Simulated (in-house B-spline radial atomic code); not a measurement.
# Mc³⁵⁺: binding energies from hole states, part 2 of 2

Wanted: ΔSCF binding energies of Mc³⁵⁺.

Calculated with an in-house B-spline radial atomic code; Dirac-Coulomb Hartree-Fock. Wanted: ΔSCF binding energies of Mc³⁵⁺. Earlier steps stand in the parts before.

## 6. The 4d3/2 hole

Settings, as recorded:

```ini
Z = 115
electrons = 79.0
configuration = 1s2 2s2 2p6 3s2 3p6 3d10 4s2 4p6 4d-3 4d+6 4f14 5s2 5p6 5d10 5f1 6s1
hamiltonian = dirac
method = hf
spin_polarised = False
nucleus = fermi
rms_radius = 6.103572572549927
mass_number = 290
atomic_mass = 290.196235
speed_of_light = 137.035999084
```

Results of the run:

```text
{
  "status": "converged",
  "iterations": 9,
  "energy [hartree]": {"total": -50294.4515196, "kinetic": 74344.1152643, "nuclear": -138185.146004, "coulomb": 14203.6408731, "exact_exchange": -657.061652982},
  "breit [hartree]": {"gaunt": 98.2443, "retardation": -9.811472, "frequency_dependence": -2.870298},
  "qed [hartree]": {"uehling": -38.02409, "wichmann_kroll": 2.432877},
  "recoil [hartree]": 0.04425416,
  "orbitals [hartree, bohr; first row names the columns]": [
    ["name", "occ", "eps", "<r>"],
    ["1s1/2", 2.0, -7651.5454, 0.0093173],
    ["2s1/2", 2.0, -1619.4069, 0.03816],
    ["2p1/2", 2.0, -1580.524, 0.029333],
    ["2p3/2", 4.0, -1115.5215, 0.043259],
    ["3s1/2", 2.0, -472.52648, 0.10157],
    ["3p1/2", 2.0, -453.24468, 0.093608],
    ["3p3/2", 4.0, -339.30309, 0.11824],
    ["3d3/2", 4.0, -308.99944, 0.10083],
    ["3d5/2", 6.0, -290.42795, 0.1073],
    ["4s1/2", 2.0, -168.25532, 0.21707],
    ["4p1/2", 2.0, -158.46665, 0.21216],
    ["4p3/2", 4.0, -125.15761, 0.25498],
    ["4d3/2", 3.0, -110.26943, 0.24658],
    ["4d5/2", 6.0, -104.97875, 0.25657],
    ["4f5/2", 6.0, -85.442349, 0.23505],
    ["4f7/2", 8.0, -84.03635, 0.24018],
    ["5s1/2", 2.0, -73.381445, 0.41796],
    ["5p1/2", 2.0, -68.767787, 0.42123],
    ["5p3/2", 4.0, -57.999499, 0.48946],
    ["5d3/2", 4.0, -50.881995, 0.5],
    ["5d5/2", 6.0, -49.263078, 0.5186],
    ["5f5/2", 0.42857, -41.150883, 0.53444],
    ["5f7/2", 0.57143, -40.729054, 0.54208],
    ["6s1/2", 1.0, -39.500806, 0.71716]
  ],
  "sum_r [bohr^k]": {"-1": 1202.791, "1": 19.73023, "2": 8.037075},
  "energy_minus_base [hartree]": 107.063781
}
```

Run time: 0.73 s. Hardware: 1 thread, shared host.

## 7. The 4d5/2 hole

Changes to the settings of step 6:

```diff
@@ -2,3 +2,3 @@
 electrons = 79.0
-configuration = 1s2 2s2 2p6 3s2 3p6 3d10 4s2 4p6 4d-3 4d+6 4f14 5s2 5p6 5d10 5f1 6s1
+configuration = 1s2 2s2 2p6 3s2 3p6 3d10 4s2 4p6 4d-4 4d+5 4f14 5s2 5p6 5d10 5f1 6s1
 hamiltonian = dirac
```

Results of the run:

```text
{
  "status": "converged",
  "iterations": 9,
  "energy [hartree]": {"total": -50299.7042668, "kinetic": 74360.4116458, "nuclear": -138212.653885, "coulomb": 14209.9244089, "exact_exchange": -657.386436227},
  "breit [hartree]": {"gaunt": 98.31239, "retardation": -9.812211, "frequency_dependence": -2.866268},
  "qed [hartree]": {"uehling": -38.02326, "wichmann_kroll": 2.432829},
  "recoil [hartree]": 0.04424027,
  "orbitals [hartree, bohr; first row names the columns]": [
    ["name", "occ", "eps", "<r>"],
    ["1s1/2", 2.0, -7651.3008, 0.0093173],
    ["2s1/2", 2.0, -1619.2078, 0.038161],
    ["2p1/2", 2.0, -1580.3752, 0.029336],
    ["2p3/2", 4.0, -1115.2796, 0.04326],
    ["3s1/2", 2.0, -472.40507, 0.10157],
    ["3p1/2", 2.0, -453.15689, 0.093609],
    ["3p3/2", 4.0, -339.17644, 0.11824],
    ["3d3/2", 4.0, -308.99376, 0.10073],
    ["3d5/2", 6.0, -290.24319, 0.10742],
    ["4s1/2", 2.0, -168.19427, 0.2171],
    ["4p1/2", 2.0, -158.69226, 0.21224],
    ["4p3/2", 4.0, -124.9726, 0.25507],
    ["4d3/2", 4.0, -110.25757, 0.24559],
    ["4d5/2", 5.0, -104.90237, 0.25777],
    ["4f5/2", 6.0, -85.553083, 0.23521],
    ["4f7/2", 8.0, -83.859829, 0.24024],
    ["5s1/2", 2.0, -73.363217, 0.41806],
    ["5p1/2", 2.0, -68.78354, 0.42115],
    ["5p3/2", 4.0, -57.977814, 0.48962],
    ["5d3/2", 4.0, -50.912631, 0.50078],
    ["5d5/2", 6.0, -49.227195, 0.51784],
    ["5f5/2", 0.42857, -41.150226, 0.53443],
    ["5f7/2", 0.57143, -40.712103, 0.54237],
    ["6s1/2", 1.0, -39.495337, 0.71725]
  ],
  "sum_r [bohr^k]": {"-1": 1203.03, "1": 19.7241, "2": 8.034987},
  "energy_minus_base [hartree]": 101.811034
}
```

It took 0.74 s on 1 thread, shared host.

## 8. The 4f5/2 hole

Changes to the settings of step 7:

```diff
@@ -2,3 +2,3 @@
 electrons = 79.0
-configuration = 1s2 2s2 2p6 3s2 3p6 3d10 4s2 4p6 4d-4 4d+5 4f14 5s2 5p6 5d10 5f1 6s1
+configuration = 1s2 2s2 2p6 3s2 3p6 3d10 4s2 4p6 4d10 4f-5 4f+8 5s2 5p6 5d10 5f1 6s1
 hamiltonian = dirac
```

Results of the run:

```text
{
  "status": "converged",
  "iterations": 9,
  "energy [hartree]": {"total": -50319.2384462, "kinetic": 74380.3701457, "nuclear": -138245.897166, "coulomb": 14204.6883283, "exact_exchange": -658.399753755},
  "breit [hartree]": {"gaunt": 98.39461, "retardation": -9.832171, "frequency_dependence": -2.870444},
  "qed [hartree]": {"uehling": -38.02212, "wichmann_kroll": 2.432759},
  "recoil [hartree]": 0.04425272,
  "orbitals [hartree, bohr; first row names the columns]": [
    ["name", "occ", "eps", "<r>"],
    ["1s1/2", 2.0, -7651.0043, 0.0093173],
    ["2s1/2", 2.0, -1619.0241, 0.038165],
    ["2p1/2", 2.0, -1580.1248, 0.029338],
    ["2p3/2", 4.0, -1115.1618, 0.043268],
    ["3s1/2", 2.0, -472.57185, 0.10159],
    ["3p1/2", 2.0, -453.24456, 0.093622],
    ["3p3/2", 4.0, -339.38895, 0.11827],
    ["3d3/2", 4.0, -309.01982, 0.10073],
    ["3d5/2", 6.0, -290.48734, 0.10734],
    ["4s1/2", 2.0, -168.401, 0.21703],
    ["4p1/2", 2.0, -158.75199, 0.21217],
    ["4p3/2", 4.0, -125.24491, 0.25489],
    ["4d3/2", 4.0, -110.19754, 0.24554],
    ["4d5/2", 6.0, -105.03093, 0.25648],
    ["4f5/2", 5.0, -85.659552, 0.23491],
    ["4f7/2", 8.0, -84.139514, 0.23995],
    ["5s1/2", 2.0, -73.399905, 0.41786],
    ["5p1/2", 2.0, -68.796951, 0.42105],
    ["5p3/2", 4.0, -58.00897, 0.48939],
    ["5d3/2", 4.0, -50.914938, 0.50072],
    ["5d5/2", 6.0, -49.269598, 0.51854],
    ["5f5/2", 0.42857, -41.142532, 0.53462],
    ["5f7/2", 0.57143, -40.746046, 0.54186],
    ["6s1/2", 1.0, -39.506262, 0.71708]
  ],
  "sum_r [bohr^k]": {"-1": 1203.319, "1": 19.73557, "2": 8.038546},
  "energy_minus_base [hartree]": 82.2768546
}
```

Wall time 0.83 s (1 thread, shared host).

Radial density 4πr²n(r) and radial functions P(r) = rR(r):

| r (bohr) | 4πr²n | 4f7/2 | 5f7/2 | 6s1/2 |
| --- | --- | --- | --- | --- |
| 0.00109 | 95.52 | 0.0000 | 0.0000 | 0.2278 |
| 0.00164 | 133.8 | 0.0000 | 0.0000 | 0.2587 |
| 0.00246 | 174.5 | 0.0000 | 0.0000 | 0.2755 |
| 0.00370 | 207.1 | 0.0000 | 0.0000 | 0.2622 |
| 0.00556 | 216.2 | 0.0001 | 0.0001 | 0.1964 |
| 0.00835 | 197.3 | 0.0006 | 0.0004 | 0.0576 |
| 0.0126 | 177.5 | 0.0028 | 0.0018 | -0.1510 |
| 0.0189 | 200.1 | 0.0116 | 0.0073 | -0.3449 |
| 0.0284 | 234.6 | 0.0447 | 0.0280 | -0.3459 |
| 0.0426 | 206.9 | 0.1531 | 0.0954 | 0.0090 |
| 0.0641 | 211.8 | 0.4517 | 0.2770 | 0.4843 |
| 0.0963 | 229.5 | 1.0644 | 0.6260 | 0.2888 |
| 0.145 | 160.0 | 1.8604 | 0.9677 | -0.5920 |
| 0.218 | 179.9 | 2.1587 | 0.6864 | -0.2958 |
| 0.327 | 86.75 | 1.4577 | -0.5474 | 0.9520 |
| 0.492 | 60.32 | 0.4661 | -1.5619 | -0.1596 |
| 0.739 | 15.26 | 0.0532 | -1.0553 | -1.5128 |
| 1.11 | 0.5319 | 0.0014 | -0.2070 | -0.5659 |
| 1.67 | 0.0009614 | 0.0000 | -0.0072 | -0.0293 |
| 2.51 | 1.330e-08 | 0.0000 | 0.0000 | -0.0001 |

Clear maxima of the radial density (full grid of the record): 0.0056, 0.028, 0.079, 0.22 bohr.

X-ray form factor of the spherical density:

| sinθ/λ (1/Å) | f (electrons) |
| --- | --- |
| 0 | 79.000 |
| 0.1 | 78.412 |
| 0.2 | 76.697 |
| 0.3 | 73.997 |
| 0.4 | 70.523 |
| 0.6 | 62.249 |
| 0.8 | 53.753 |
| 1 | 46.276 |
| 1.4 | 35.513 |
| 1.8 | 28.542 |
| 2.5 | 20.138 |
| 4 | 12.510 |
| 6 | 7.967 |

## 9. The 4f7/2 hole

Changes to the settings of step 8:

```diff
@@ -2,3 +2,3 @@
 electrons = 79.0
-configuration = 1s2 2s2 2p6 3s2 3p6 3d10 4s2 4p6 4d10 4f-5 4f+8 5s2 5p6 5d10 5f1 6s1
+configuration = 1s2 2s2 2p6 3s2 3p6 3d10 4s2 4p6 4d10 4f-6 4f+7 5s2 5p6 5d10 5f1 6s1
 hamiltonian = dirac
```

Results of the run:

```text
{
  "status": "converged",
  "iterations": 9,
  "energy [hartree]": {"total": -50320.7850056, "kinetic": 74384.7186518, "nuclear": -138254.618582, "coulomb": 14207.6051112, "exact_exchange": -658.490186738},
  "breit [hartree]": {"gaunt": 98.42694, "retardation": -9.832216, "frequency_dependence": -2.869454},
  "qed [hartree]": {"uehling": -38.02183, "wichmann_kroll": 2.43274},
  "recoil [hartree]": 0.0442481,
  "orbitals [hartree, bohr; first row names the columns]": [
    ["name", "occ", "eps", "<r>"],
    ["1s1/2", 2.0, -7650.9261, 0.0093173],
    ["2s1/2", 2.0, -1618.9423, 0.038165],
    ["2p1/2", 2.0, -1580.0453, 0.029338],
    ["2p3/2", 4.0, -1115.0774, 0.043267],
    ["3s1/2", 2.0, -472.50272, 0.10159],
    ["3p1/2", 2.0, -453.22835, 0.093636],
    ["3p3/2", 4.0, -339.28469, 0.11826],
    ["3d3/2", 4.0, -309.07756, 0.10077],
    ["3d5/2", 6.0, -290.32844, 0.10732],
    ["4s1/2", 2.0, -168.37248, 0.21705],
    ["4p1/2", 2.0, -158.8312, 0.21218],
    ["4p3/2", 4.0, -125.18222, 0.25494],
    ["4d3/2", 4.0, -110.35394, 0.24547],
    ["4d5/2", 6.0, -104.89783, 0.2566],
    ["4f5/2", 6.0, -85.7004, 0.23494],
    ["4f7/2", 7.0, -84.066665, 0.24003],
    ["5s1/2", 2.0, -73.393029, 0.41789],
    ["5p1/2", 2.0, -68.805903, 0.42101],
    ["5p3/2", 4.0, -57.999287, 0.48946],
    ["5d3/2", 4.0, -50.925948, 0.50065],
    ["5d5/2", 6.0, -49.25484, 0.51866],
    ["5f5/2", 0.42857, -41.17254, 0.53413],
    ["5f7/2", 0.57143, -40.715578, 0.54236],
    ["6s1/2", 1.0, -39.504012, 0.71712]
  ],
  "sum_r [bohr^k]": {"-1": 1203.395, "1": 19.73298, "2": 8.037902},
  "energy_minus_base [hartree]": 80.7302953
}
```

It took 0.87 s on 1 thread, shared host.

## 10. What the holes cost

This closing draws on all 2 parts.

| hole | ΔSCF (eV) | −ε of the parent (eV) | −ε less ΔSCF (eV) |
| --- | --- | --- | --- |
| 3d5/2 | 7777.63 | 7806.06 | 28.43 |
| 4s | 4486.70 | 4497.47 | 10.76 |
| 4p1/2 | 4225.40 | 4236.36 | 10.96 |
| 4p3/2 | 3320.57 | 3328.46 | 7.89 |
| 4d3/2 | 2913.35 | 2921.95 | 8.60 |
| 4d5/2 | 2770.42 | 2778.28 | 7.86 |
| 4f5/2 | 2238.87 | 2248.26 | 9.40 |
| 4f7/2 | 2196.78 | 2205.77 | 8.98 |

What this shows: Every ΔSCF value lies below −ε, since the other electrons relax into the hole: by 28.4 eV for 3d5/2 and 8.98 eV for 4f7/2. The spin-orbit splitting of the 4f hole is 42.08 eV. Two partly filled shells share a symmetry and can mix in the average, which may lower the energy, in these hole states: 4s; 4f5/2; 4f7/2. Values are for the free ion, measured from the vacuum level.
